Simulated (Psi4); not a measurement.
# SiNH2F2 (SMILES [NH][SiH](F)F): UDSD-PBEP86/def2-SVPD (density fitting for correlation)

What is the vertical electron affinity of SiNH2F2 at UDSD-PBEP86/def2-SVPD (density fitting for correlation)? 

The calculation is run with Psi4 1.11.

3 further runs of the same task are left out: 3 set aside as unsound or not needed.

### 1 The molecule

The species is SiNH2F2 (6 atoms), meant as a doublet with charge 0. As SMILES, `[NH][SiH](F)F`. The coordinates come from a PBE0-D4/def2-TZVP relaxation. This is one conformer, not always the lowest.

Bond lengths: N1–Si2 1.727 Å, Si2–F3 1.580 Å, Si2–F4 1.587 Å, N1–H5 1.021 Å, Si2–H6 1.473 Å. Angles: N1–Si2–F3 107.9°, N1–Si2–F4 114.0°, F3–Si2–F4 106.4°, N1–Si2–H6 109.2°, F3–Si2–H6 109.9°, F4–Si2–H6 109.3°, Si2–N1–H5 116.5°.

### 2 A single-point energy at UDSD-PBEP86/def2-SVPD (density fitting for correlation)

Input file f2h2nsi.py:

```python
import psi4

psi4.set_memory('2200 MB')
psi4.set_num_threads(1)
psi4.core.set_output_file('run.log', False)

molecule = psi4.geometry("""
0 2
N     -0.04799904     1.89293866    -1.70774550
Si     0.35526851    -0.46279393     0.51589523
F      2.98331063    -1.77898817    -0.00888171
F     -1.71700516    -2.62709726     0.39192920
H     -1.84777420     2.18584621    -2.33664635
H      0.35375673     0.66915202     3.05814379
units bohr
symmetry c1
no_reorient
no_com
""")

psi4.set_options({
    'basis': 'def2-SVPD',
    'reference': 'uks',
    'puream': True,
    'e_convergence': 1e-09,
    'd_convergence': 1e-08,
    'scf_type': 'pk',
    'dft_radial_points': 99,
    'dft_spherical_points': 590,
    'num_frozen_docc': 8,
    'maxiter': 100,
})

energy_value, wavefunction = psi4.energy('dsd-pbep86', molecule=molecule, return_wfn=True)
print('E =', round(energy_value, 9))
for k, v in sorted(psi4.core.scalar_variables().items()):
    print(f'{k:45s} {v:18.10f}')
```

Command:

```
$ python f2h2nsi.py
```

run.log:

```text
[...]
  Running in c1 symmetry.
[...]
  Nuclear repulsion =  175.745953263484182
[...]
  Multiplicity = 2
[...]
  Nalpha       = 21
  Nbeta        = 20
[...]
    Number of basis functions: 106
[...]
   @UKS iter   1:  -543.76218669257833   -7.66672e-01   5.00137e-03 DIIS/ADIIS
[...]
   @UKS iter  18:  -543.90048022141491   -2.72848e-12   5.59840e-09 DIIS
[...]
   @S^2 Observed:                7.560218548E-01
[...]
    Orbital Energies [Eh]
    ---------------------
    Alpha Occupied:
       1A    -67.944437     2A    -25.752860     3A    -25.749201
       4A    -15.184939     5A     -5.936831     6A     -4.133878
       7A     -4.132307     8A     -4.130446     9A     -1.469467
      10A     -1.448046    11A     -1.070438    12A     -0.737796
      13A     -0.666456    14A     -0.647544    15A     -0.641801
      16A     -0.608021    17A     -0.595270    18A     -0.584913
      19A     -0.519680    20A     -0.471304    21A     -0.446877
    Alpha Virtual:
      22A      0.064165    23A      0.097126    24A      0.103131
      25A      0.123772    26A      0.155760    27A      0.164222
[...]
  @UKS Final Energy:  -543.90048022141491
   => Energetics <=
    Nuclear Repulsion Energy =            175.7459532634841821
    One-Electron Energy =               -1104.2012015531399811
    Two-Electron Energy =                 398.6243936528513245
    DFT Exchange-Correlation Energy =     -14.0696255846103497
    Empirical Dispersion Energy =           0.0000000000000000
    VV10 Nonlocal Energy =                  0.0000000000000000
    Total Energy =                       -543.9004802214149095
[...]
 Multipole Moments:
 ------------------------------------------------------------------------------------
     Multipole            Electronic (a.u.)      Nuclear  (a.u.)        Total (a.u.)
 ------------------------------------------------------------------------------------
 L = 1.  Multiply by 2.5417464519 to convert [e a0] to [Debye]
 Dipole X            :        -15.1823780           14.5404976           -0.6418804
 Dipole Y            :         30.4911335          -30.0283150            0.4628185
 Dipole Z            :          0.7071342           -0.5627604            0.1443738
 Magnitude           :                                                    0.8043974
[...]
```

On the terminal:

```text
E = -544.227095142
CURRENT ENERGY                                   -544.2270951415
CURRENT REFERENCE ENERGY                         -543.9004802214
DD SOLVATION ENERGY                                 0.0000000000
DFT FUNCTIONAL TOTAL ENERGY                      -543.9004802214
DFT TOTAL ENERGY                                 -544.2270951415
DFT VV10 ENERGY                                     0.0000000000
DFT XC ENERGY                                     -14.0696255846
DOUBLE-HYBRID CORRECTION ENERGY                    -0.3266149201
DSD-PBEP86 DOUBLE-HYBRID CORRECTION ENERGY         -0.3266149201
DSD-PBEP86 TOTAL ENERGY                          -544.2270951415
GRID ELECTRONS ALPHA                               20.9999997880
GRID ELECTRONS BETA                                19.9999997989
GRID ELECTRONS TOTAL                               40.9999995869
NUCLEAR REPULSION ENERGY                          175.7459532635
ONE-ELECTRON ENERGY                             -1104.2012015531
PCM POLARIZATION ENERGY                             0.0000000000
PE ENERGY                                           0.0000000000
SCF ITERATION ENERGY                             -543.9004802214
SCF ITERATIONS                                     18.0000000000
SCF TOTAL ENERGY                                 -543.9004802214
TWO-ELECTRON ENERGY                               398.6243936529
XC GRID RADIAL POINTS                              99.0000000000
XC GRID SPHERICAL POINTS                          590.0000000000
XC GRID TOTAL POINTS                           337827.0000000000
```

Run time: 44 s. Hardware: 1 thread of Intel Xeon Platinum 8259CL at 2.50GHz (Skylake/Cascade Lake), shared host; peak memory 0.92 GiB.

### 3 The singlet anion, same level

Input file job.inp:

```
memory 2200 MB

molecule {
  -1 1
  N     -0.025400     1.001700    -0.903700
  Si     0.188000    -0.244900     0.273000
  F      1.578700    -0.941400    -0.004700
  F     -0.908600    -1.390200     0.207400
  H     -0.977800     1.156700    -1.236500
  H      0.187200     0.354100     1.618300
  symmetry c1
}

set puream true
set e_convergence 1e-09
set d_convergence 1e-08
set scf_type pk
set dft_radial_points 99
set dft_spherical_points 590
set num_frozen_docc 8

energy("dsd-pbep86/def2-SVPD")
print_variables()
```

Command:

```
$ psi4 job.inp job.out -n 1
```

job.out:

```text
[...]
  Running in c1 symmetry.
[...]
  Nuclear repulsion =  175.745953143268252
[...]
  Multiplicity = 1
[...]
  Nalpha       = 21
  Nbeta        = 21
[...]
    Number of basis functions: 106
[...]
   @RKS iter   1:  -543.68374304424174   -6.88228e-01   7.19926e-03 ADIIS/DIIS
[...]
   @RKS iter  12:  -543.94836984108383   -8.52651e-12   4.48334e-09 DIIS
[...]
    Orbital Energies [Eh]
    ---------------------
    Doubly Occupied:
       1A    -67.697490     2A    -25.548781     3A    -25.545318
       4A    -14.829394     5A     -5.688989     6A     -3.886963
       7A     -3.884294     8A     -3.881325     9A     -1.266612
      10A     -1.246186    11A     -0.698902    12A     -0.524545
      13A     -0.464372    14A     -0.440184    15A     -0.428498
      16A     -0.404104    17A     -0.389461    18A     -0.320654
      19A     -0.248269    20A     -0.113928    21A     -0.071765
[...]
  @RKS Final Energy:  -543.94836984108383
   => Energetics <=
    Nuclear Repulsion Energy =            175.7459531432682525
    One-Electron Energy =               -1114.1528574222902535
    Two-Electron Energy =                 408.6064787886410272
    DFT Exchange-Correlation Energy =     -14.1479443507027796
    Empirical Dispersion Energy =           0.0000000000000000
    VV10 Nonlocal Energy =                  0.0000000000000000
    Total Energy =                       -543.9483698410838315
[...]
 Multipole Moments:
 ------------------------------------------------------------------------------------
     Multipole            Electronic (a.u.)      Nuclear  (a.u.)        Total (a.u.)
 ------------------------------------------------------------------------------------
 L = 1.  Multiply by 2.5417464519 to convert [e a0] to [Debye]
 Dipole X            :          1.2153072           -1.3705963           -0.1552891
 Dipole Y            :         -5.0715642            3.6106995           -1.4608647
 Dipole Z            :          0.8714085            0.1753524            1.0467609
 Magnitude           :                                                    1.8038705
[...]
```

Run time: 22 s. Hardware: 1 thread of Intel Xeon Platinum 8259CL at 2.50GHz (Skylake/Cascade Lake), shared host; peak memory 0.91 GiB.

### 4 Results

Level: UDSD-PBEP86/def2-SVPD (density fitting for correlation), 8 core orbitals frozen.

| quantity | value |
| --- | --- |
| doublet SiNH2F2: total energy | -544.22710 Eh |
| doublet SiNH2F2: HOMO energy (SCF part's orbitals) (highest over α and β) | -11.35 eV |
| doublet SiNH2F2: LUMO energy (SCF part's orbitals) (lowest over α and β) | -1.09 eV |
| doublet SiNH2F2: ⟨S²⟩ | 0.756 |
| singlet anion: total energy | -544.30918 Eh |
| singlet anion: HOMO energy (SCF part's orbitals) | -1.95 eV |
| singlet anion: LUMO energy (SCF part's orbitals) | 6.02 eV |
| singlet anion: HOMO–LUMO gap (to an unbound level, set by the basis) | 7.98 eV |
| vertical electron affinity (to the singlet anion) | 2.234 eV |

In words: At fixed nuclei the extra electron is bound by 2.23 eV (52 kcal/mol).
